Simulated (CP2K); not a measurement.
# GFN2-xTB run of GeHF3 (SMILES [F][GeH]([F])[F])

What is the vertical electron affinity of GeHF3 at GFN2-xTB? 

Program for the calculation: CP2K 2026.2.

1 further run of the same task is left out (set aside as unsound or not needed).

**1. The structure to begin with**

GeHF3: 5 atoms, total charge 0, spin state singlet. As SMILES, `[F][GeH]([F])[F]`. Geometry: relaxed at PBE0-D4/def2-TZVP.

Bond lengths: F1–Ge2 1.707 Å, Ge2–F3 1.707 Å, Ge2–F4 1.707 Å, Ge2–H5 1.516 Å. Angles: F1–Ge2–F3 106.4°, F1–Ge2–F4 106.4°, F3–Ge2–F4 106.4°, F1–Ge2–H5 112.4°, F3–Ge2–H5 112.4°, F4–Ge2–H5 112.4°.

**2. A single-point energy at GFN2-xTB**

Contents of molecule.xyz:

```xyz
5

F     -0.249800    -0.734100     1.483000
Ge     0.095600    -0.008700    -0.023300
F     -0.673100     1.515700    -0.011300
F     -0.708100    -0.944000    -1.204000
H      1.585200     0.097300    -0.285700
```

Contents of mol.inp:

```
&GLOBAL
  PROJECT mol
  RUN_TYPE ENERGY
  PRINT_LEVEL MEDIUM
&END GLOBAL

&FORCE_EVAL
  METHOD QUICKSTEP
  &DFT
    &QS
      METHOD XTB
      EPS_DEFAULT 1.0E-10
      &XTB
        GFN_TYPE TBLITE
        &TBLITE
          METHOD GFN2
        &END TBLITE
        CHECK_ATOMIC_CHARGES F
      &END XTB
    &END QS
    &POISSON
      PERIODIC NONE
      POISSON_SOLVER ANALYTIC
    &END POISSON
    &SCF
      SCF_GUESS ATOMIC
      EPS_SCF 1.0E-06
      MAX_SCF 150
      ADDED_MOS 8
      &DIAGONALIZATION
        ALGORITHM STANDARD
      &END DIAGONALIZATION
      &MIXING
        METHOD DIRECT_P_MIXING
        ALPHA 0.4
      &END MIXING
      &SMEAR ON
        METHOD FERMI_DIRAC
        ELECTRONIC_TEMPERATURE [K] 300
      &END SMEAR
    &END SCF
    &PRINT
      &MOMENTS
        PERIODIC F
        REFERENCE COM
        MAX_MOMENT 1
      &END MOMENTS
      &MO ON
        ENERGIES T
        OCCUPATION_NUMBERS T
        NDIGITS 6
        &EACH
          QS_SCF 0
        &END EACH
        ADD_LAST NUMERIC
      &END MO
      &HIRSHFELD OFF
      &END HIRSHFELD
    &END PRINT
  &END DFT
  &SUBSYS
    &CELL
      ABC 14.3 14.5 14.7
      PERIODIC NONE
    &END CELL
    &TOPOLOGY
      COORD_FILE_NAME molecule.xyz
      COORD_FILE_FORMAT XYZ
      &CENTER_COORDINATES
      &END CENTER_COORDINATES
    &END TOPOLOGY
  &END SUBSYS
&END FORCE_EVAL
```

Started as:

```
$ OMP_NUM_THREADS=1 cp2k.psmp -i mol.inp > mol.out 2>&1
```

The program printed:

```text
CP2K| version string:                                       CP2K version 2026.2
[...]
 GLOBAL| Method name                                                        CP2K
[...]
 GLOBAL| Run type                                                         ENERGY
[...]
                             - Atoms:                                          5
[...]
                             - Spherical basis functions:                     22
[...]
 Number of electrons:                                                         26
[...]
  *** SCF run converged in    16 steps ***
[...]
  Fermi energy:                                                -0.21979891537122
[...]
 TB_DIPOLE| Moment [Debye]          2.75890764       0.19600200      -0.48552915
 TB_DIPOLE| Derivative [a.u.]       0.00000000       0.00000000       0.00000000
[...]
 ENERGY| Total FORCE_EVAL ( QS ) energy [hartree]            -16.755124706965766
[...]
```

It took 0.28 s on 1 thread of Arm Neoverse V1, shared host.

**3. The doublet anion, same level**

molecule.xyz is that of step 2.

Contents of job.inp:

```
&FORCE_EVAL
 METHOD QUICKSTEP
 &DFT
  CHARGE -1
  MULTIPLICITY 2
  SPIN_POLARIZED T
  &QS
   METHOD XTB
   EPS_DEFAULT 1.0E-10
   &XTB
    GFN_TYPE TBLITE
    &TBLITE
     METHOD GFN2
    &END TBLITE
    CHECK_ATOMIC_CHARGES F
   &END XTB
  &END QS
  &POISSON
   PERIODIC NONE
   POISSON_SOLVER ANALYTIC
  &END POISSON
  &SCF
   SCF_GUESS ATOMIC
   EPS_SCF 1.0E-06
   MAX_SCF 150
   ADDED_MOS 8
   &DIAGONALIZATION
    ALGORITHM STANDARD
   &END DIAGONALIZATION
   &MIXING
    METHOD DIRECT_P_MIXING
    ALPHA 0.4
   &END MIXING
   &SMEAR ON
    METHOD FERMI_DIRAC
    ELECTRONIC_TEMPERATURE [K] 300
    FIXED_MAGNETIC_MOMENT 1.0
   &END SMEAR
  &END SCF
  &PRINT
   &MOMENTS
    PERIODIC F
    REFERENCE COM
    MAX_MOMENT 1
   &END MOMENTS
   &MO ON
    ENERGIES T
    OCCUPATION_NUMBERS T
    NDIGITS 6
    &EACH
     QS_SCF 0
    &END EACH
    ADD_LAST NUMERIC
   &END MO
   &HIRSHFELD OFF
   &END HIRSHFELD
  &END PRINT
 &END DFT
 &SUBSYS
  &CELL
   ABC [angstrom] 14.3 14.5 14.7
   PERIODIC NONE
  &END CELL
  &TOPOLOGY
   COORD_FILE_NAME molecule.xyz
   COORD_FILE_FORMAT XYZ
   &CENTER_COORDINATES
   &END CENTER_COORDINATES
  &END TOPOLOGY
 &END SUBSYS
&END FORCE_EVAL

&GLOBAL
 PROJECT_NAME job
 RUN_TYPE ENERGY
 PRINT_LEVEL MEDIUM
&END GLOBAL
```

Started as:

```
$ OMP_NUM_THREADS=1 cp2k.psmp -i job.inp -o job.out
```

The program printed:

```text
CP2K| version string:                                       CP2K version 2026.2
[...]
 GLOBAL| Method name                                                        CP2K
[...]
 GLOBAL| Run type                                                         ENERGY
[...]
                             - Atoms:                                          5
[...]
                             - Spherical basis functions:                     22
[...]
 Number of electrons:                                                         14
[...]
  *** SCF run converged in    12 steps ***
[...]
  Fermi energy:                                                 0.08824221798774
[...]
 TB_DIPOLE| Moment [Debye]          0.72571344       0.05124028      -0.12729378
 TB_DIPOLE| Derivative [a.u.]       0.00000000       0.00000000       0.00000000
[...]
 ENERGY| Total FORCE_EVAL ( QS ) energy [hartree]            -16.807570498998526
[...]
```

Run time: 0.31 s. Hardware: 1 thread of Arm Neoverse V1, shared host.

**4. Results**

Level: GFN2-xTB.

```
                                                quantity         value
                             singlet GeHF3: total energy  -16.75512 Eh
singlet GeHF3: dipole moment (from atomic charges alone)        2.81 D
                              singlet GeHF3: HOMO energy     -14.04 eV
                              singlet GeHF3: LUMO energy      -5.09 eV
                            singlet GeHF3: HOMO–LUMO gap       8.96 eV
                        singlet GeHF3: dispersion energy  -4.68 kJ/mol
                             doublet anion: total energy  -16.80757 Eh
       doublet anion: HOMO energy (highest over α and β)       2.22 eV
        doublet anion: LUMO energy (lowest over α and β)       2.76 eV
                        doublet anion: dispersion energy  -7.17 kJ/mol
       vertical electron affinity (to the doublet anion)      1.427 eV
```

In words: At fixed nuclei the extra electron is bound by 1.43 eV (33 kcal/mol). A minimal valence basis can't be trusted even for the sign of an electron affinity. No empirical shift is applied, and without it xTB methods put this difference several eV too high. The dipole (singlet GeHF3) comes from point charges on the atoms alone, without atomic dipoles, so it is partial. 
